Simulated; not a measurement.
# CdTe (NiAs type): Wannier inputs, tried as typed

Aim: run 1 Wannier input for CdTe (NiAs type) as typed, and read from each log whether it ends well.

Method: plane waves, PAW; settings as the input shows.

## (1) Starting point

Symmetry: P6_3/mmc, No. 194, hexagonal system. Conventional cell: a = 4.315 Å, b = 4.315 Å, c = 7.071 Å, α = 90.00°, β = 90.00°, γ = 120.00°. Cd (site symmetry -3m) is surrounded by 6 Te at 3.05 Å. Around Te (site symmetry -6m2) lie 6 Cd at 3.05 Å.

Coordinates:

```xyz
4
Lattice="4.3150 0.0000 0.0000 -2.1575 3.7369 0.0000 0.0000 0.0000 7.0705" Properties=species:S:1:pos:R:3 pbc="T T T"
Cd    0.0000    0.0000    0.0000
Cd    0.0000    0.0000    3.5353
Te    0.0000    2.4913    1.7676
Te    2.1575    1.2456    5.3029
```

The cell was relaxed beforehand with r2SCAN; those runs aren't shown. No run includes spin-orbit coupling, which matters for Te.

## (2) Try 1

File input.yaml:

```yaml
crystal:
  lattice:
    - [4.314984654, 0.0, 0.0]
    - [-2.157492327, 3.7368863273, 0.0]
    - [0.0, 0.0, 7.0705359074]
  atoms:
    - { symbol: Cd, position: [0.0, 0.0, 0.0] }
    - { symbol: Cd, position: [0.0, 0.0, 0.5] }
    - { symbol: Te, position: [0.3333333333, 0.6666666667, 0.25] }
    - { symbol: Te, position: [0.6666666667, 0.3333333333, 0.75] }
kpoints:
  mp_grid: { grid: [6, 6, 4] }
  band_path:
    path:
      - [[0.0, 0.0, 0.0], [0.5, -9.077849160845e-17, 2.187901874489e-34], [0.3333333333333, 0.3333333333333, 1.124908288238e-34], [0.0, 0.0, 0.0], [-3.387209177101e-51, 5.496038374408e-51, 0.5], [0.5, -9.077849160845e-17, 0.5], [0.3333333333333, 0.3333333333333, 0.5], [-3.387209177101e-51, 5.496038374408e-51, 0.5]]
      - [[0.5, -9.077849160845e-17, 0.5], [0.5, -9.077849160845e-17, 2.187901874489e-34]]
      - [[0.3333333333333, 0.3333333333333, 0.5], [0.3333333333333, 0.3333333333333, 1.124908288238e-34]]
    npoints: 10
hamiltonian:
  xc: pbe
scf:
  occupations: { method: fermi_dirac, width: 0.02 }
  n_extra_bands: 16
output:
  forces: false
  stress: false
  eigenvalues: true
  wannier:
    kmesh: [6, 6, 2]
    projections: [{ species: Cd, l: d, shell: 4 }, { species: Te, l: p, shell: 5 }]
    minimise: true
    write_hr: true
    conv_tol: 1.0e-08
    max_iter: 1000
    disentanglement: { window: [9.64, 10.19] }
```

On the command line:

```
$ dft run input.yaml --threads 4 --pin off --max-ram 3686MiB --backend cpu --events-out ev --progress --plain --runs-dir out
```

Output:

```text
Warning: RAYON_NUM_THREADS=4 ignored (pool sized by the plan → 4); use --threads N
scf.n_extra_bands = 16 over 36 filled bands (N_el = 72.0): the run solves 52 bands
Engine: dft, aarch64-unknown-linux-gnu
Pseudopotentials: kind: paw
Pseudopotential: Cd, paw, valence charge 20, recommended cutoff 420 eV (normal), Cd.paw
Pseudopotential: Te, paw, valence charge 16, recommended cutoff 420 eV (normal), Te.paw
Functional definition: PBE
  parameter kappa = 0.804
  parameter beta = 0.06672455060314922
  exchange = pbe_x(kappa = kappa, mu = beta*pi^2/3)
  correlation = pbe_c(beta = beta)
Crystal: 4 atoms, lattice volume = 114.010 Å³
Basis set: ecut = 420 eV, 2237 PW (Γ)
Bands: 52, of which v1, the nominal top of the filled ones, is band 36 counted from 1 (35 counted from 0)
Symmetry: 24 space group operations
Space group: P63/mmc (ITA 194), of the structure as read, at distance tolerance 4.8e-5 Å
k-points: 21 of 144
Non-local potential: Cd, projectors of the file, l = 0: 3, l = 1: 2, l = 2: 2, l = 3: 1
Non-local potential: Te, projectors of the file, l = 0: 2, l = 1: 2, l = 2: 2, l = 3: 2
PAW form: soft (Blöchl's): semilocal exchange-correlation on the pseudo side does not see the compensation charge
PAW one-centre angular grid: Cd, 590 points (default); XC on 64 Gauss nodes
PAW one-centre angular grid: Te, 590 points (default); XC on 64 Gauss nodes
Initial density: superposition of atomic densities (neutral atoms: chi_scale 0, normalization atom), corrected by the library's trained network
Initial wavefunctions: pseudopotential atomic-orbital guess
Functional: x = pbe(κ = 0.804, μ = 0.2195149727645171), c = pbe(β = 0.06672455060314922)
SCF iter   1: F=—  HF=-30469.849918 eV  |F-HF|=—  |Δ(HF+E_count)|=         —  Δρ=1.76e-3  dr2=5.26e-3  ethr=1.77e-3  ⟨swp⟩=6.8  Hψ=4553  notcnv=0  defer=104
preconditioner: auto → LDOS  [insulator: Δε(μ)=0.131 eV  Ē_g=14.284 eV  σ=0.020 eV  W_gap=0.57  n_scr=34 (ndim 8)  ℏωp=20.9 eV  f_vac=0.044  D(μ)=1.29/eV (n_scr^D=2)  ε∞_Penn≈3.1  β→1.0]
SCF iter   2: F=—  HF=-30469.848850 eV  |F-HF|=—  |Δ(HF+E_count)|=   1.07e-3  Δρ=4.93e-4  dr2=3.26e-4  ethr=7.30e-6  ⟨swp⟩=2.3  Hψ=1798  notcnv=0  defer=189
SCF iter   3: F=—  HF=-30469.848806 eV  |F-HF|=—  |Δ(HF+E_count)|=   4.47e-5  Δρ=1.15e-4  dr2=9.39e-6  ethr=4.53e-7  ⟨swp⟩=2.0  Hψ=1283  notcnv=0  defer=189
SCF iter   4: F=—  HF=-30469.848813 eV  |F-HF|=—  |Δ(HF+E_count)|=   7.64e-6  Δρ=7.96e-5  dr2=4.67e-6  ethr=1.30e-8  ⟨swp⟩=2.0  Hψ=1661  notcnv=0  defer=189
SCF iter   5: F=—  HF=-30469.848812 eV  |F-HF|=—  |Δ(HF+E_count)|=   1.48e-6  Δρ=1.34e-5  dr2=1.29e-7  ethr=6.48e-9  ⟨swp⟩=2.0  Hψ=1506  notcnv=0  defer=189
SCF iter   6: F=-30469.848812 eV  HF=-30469.848812 eV  |F-HF|=1.41e-9  |Δ(HF+E_count)|=   1.51e-8  Δρ=2.56e-6  dr2=5.11e-9  ethr=1.39e-10  ⟨swp⟩=11.7  Hψ=4726  notcnv=0
SCF 1 converged in 6 iterations: F = -30469.848812 eV  dr2 = 5.11e-9
NSCF: frozen V_eff on 93 k-points
NSCF: frozen V_eff on 18 k-points
the Wannier pass solved 18 of the 72 points of its mesh, and has the states at the others by symmetry: states obtained by the crystal's operations at points that were solved too leave a residual of 5.26e-11 eV (read by the count's bands and the next), within 8.33e-6 eV
SCF converged after 6 iterations
Free energy (F): -30469.848812 eV
Harris-Foulkes:  -30469.848812 eV  (|F-HF|=1.41e-9)
Internal energy: -30469.847233 eV  (E = F + TS)
E sigma→0 (E₀):  -30469.848023 eV
Entropy (-TS):   -0.001579 eV (-0.395 meV/atom)
Fermi energy:    10.145757 eV
--- Per-component energies (eV) ---
  E_band       = -1406.647043
  E_kinetic    = 1370.487508
  E_local      = -9306.529158  (includes V_loc(G=0)·N_el)
  E_nonlocal   = -552.735022
  E_hartree    = 4787.815541
  E_xc         = -601.565969
  E_vxc        = -650.926807  (∫ρ·V_xc dr)
  E_paw        = -17492.533378  (= ΣΔE_a)
  E_vpaw       = -1842.568879  (= ΣTr[D̂ρ^β])
  E_aug_tail   = -0.000331  (compensation charges beyond the density's cutoff)
  E_ewald      = -8674.786424
  E_smearing   = -0.001579  (= −TS)
  E_closure    = -0.000000  (closes the sum)
  Σ components = -30469.848812   (vs F -30469.848812, Δ=0.00e0)
--- Band table (eV; the first three rows and the last of 21) ---
  k-point 0: bands = ["-92.3254", "-92.3253", "-53.3930", "-53.3904", "-53.3904", "-53.3902", "-53.3902", "-53.3897", "-26.1090", "-26.1084", "-26.1071", "-26.1071", "-26.1058", "-26.1058", "-26.0905", "-26.0905", "-26.0904", "-26.0904", "-1.5359", "-0.4606", "1.5253", "1.5253", "1.5324", "1.7245", "1.7245", "1.7322", "1.7322", "1.8066", "1.8501", "1.8501", "4.9656", "9.5234", "9.5234", "9.6012", "10.0342", "10.0342", "10.0899", "12.5712", "14.9589", "14.9589", "15.8219", "16.0682", "16.0682", "16.7577", "17.7911", "17.8518", "17.8518", "18.0592", "18.5683", "18.5683", "18.9058", "23.8327"]
  k-point 1: bands = ["-92.3254", "-92.3253", "-53.3925", "-53.3904", "-53.3904", "-53.3902", "-53.3902", "-53.3902", "-26.1089", "-26.1085", "-26.1069", "-26.1069", "-26.1060", "-26.1060", "-26.0905", "-26.0905", "-26.0905", "-26.0905", "-1.4128", "-0.6675", "1.5570", "1.5570", "1.5796", "1.7002", "1.7002", "1.7451", "1.7451", "1.7817", "1.8260", "1.8260", "5.4123", "8.1410", "9.6104", "9.6104", "9.9731", "9.9731", "11.3603", "12.5886", "14.9269", "14.9269", "15.4764", "15.5473", "15.5473", "16.1369", "18.0599", "18.4897", "18.8311", "18.8311", "19.0851", "19.0851", "20.3468", "22.1565"]
  k-point 2: bands = ["-92.3253", "-92.3253", "-53.3913", "-53.3913", "-53.3903", "-53.3903", "-53.3903", "-53.3903", "-26.1087", "-26.1087", "-26.1064", "-26.1064", "-26.1064", "-26.1064", "-26.0905", "-26.0905", "-26.0905", "-26.0905", "-1.0788", "-1.0788", "1.6320", "1.6320", "1.6320", "1.6320", "1.6893", "1.6893", "1.7803", "1.7803", "1.7803", "1.7803", "6.5782", "6.5782", "9.8049", "9.8049", "9.8049", "9.8049", "12.3204", "12.3204", "15.0458", "15.0458", "15.0458", "15.0458", "15.4074", "15.4074", "18.8862", "18.8862", "20.4267", "20.4267", "20.4267", "20.4267", "20.6863", "20.6863"]
  k-point 20: bands = ["-92.3253", "-92.3253", "-53.3913", "-53.3913", "-53.3904", "-53.3904", "-53.3904", "-53.3904", "-26.1082", "-26.1082", "-26.1068", "-26.1068", "-26.1064", "-26.1064", "-26.0897", "-26.0897", "-26.0895", "-26.0895", "-0.5423", "-0.5423", "1.5758", "1.5758", "1.7567", "1.7567", "1.7629", "1.7629", "1.7983", "1.7983", "2.2263", "2.2263", "5.6104", "5.6104", "6.6547", "6.6547", "9.7620", "9.7620", "12.1398", "12.1398", "13.2508", "13.2508", "16.2532", "16.2532", "17.8168", "17.8168", "19.0023", "19.0023", "20.0769", "20.0769", "23.2039", "23.2039", "24.0052", "24.0052"]
Error: output.wannier: at mesh point 0 (counted from 0) output.wannier.disentanglement.window holds 3 states for 16 functions, beside 0 of inner shells that are left out. Raise the window's top, and output.wannier.disentanglement.top_band where it is typed. No Wannier file is written
```

Run time: 8.3 s. Hardware: 4 threads of Arm Neoverse V1, shared host; peak memory 0.48 GiB.

**Diagnosis.** The run stopped with an error. The outer window holds fewer states than functions. To mend it, widen it.

## (3) How the runs ended

| try | settings | ended | fault | time |
| --- | --- | --- | --- | --- |
| 1 | PBE, 16 functions, 6×6×2, window 9.64 to 10.19 eV | stopped by an error | the outer window holds fewer states than functions | 8.3 s |

In words: 1 stopped by an error. No run passed without a fault or warning, so no result is quoted.
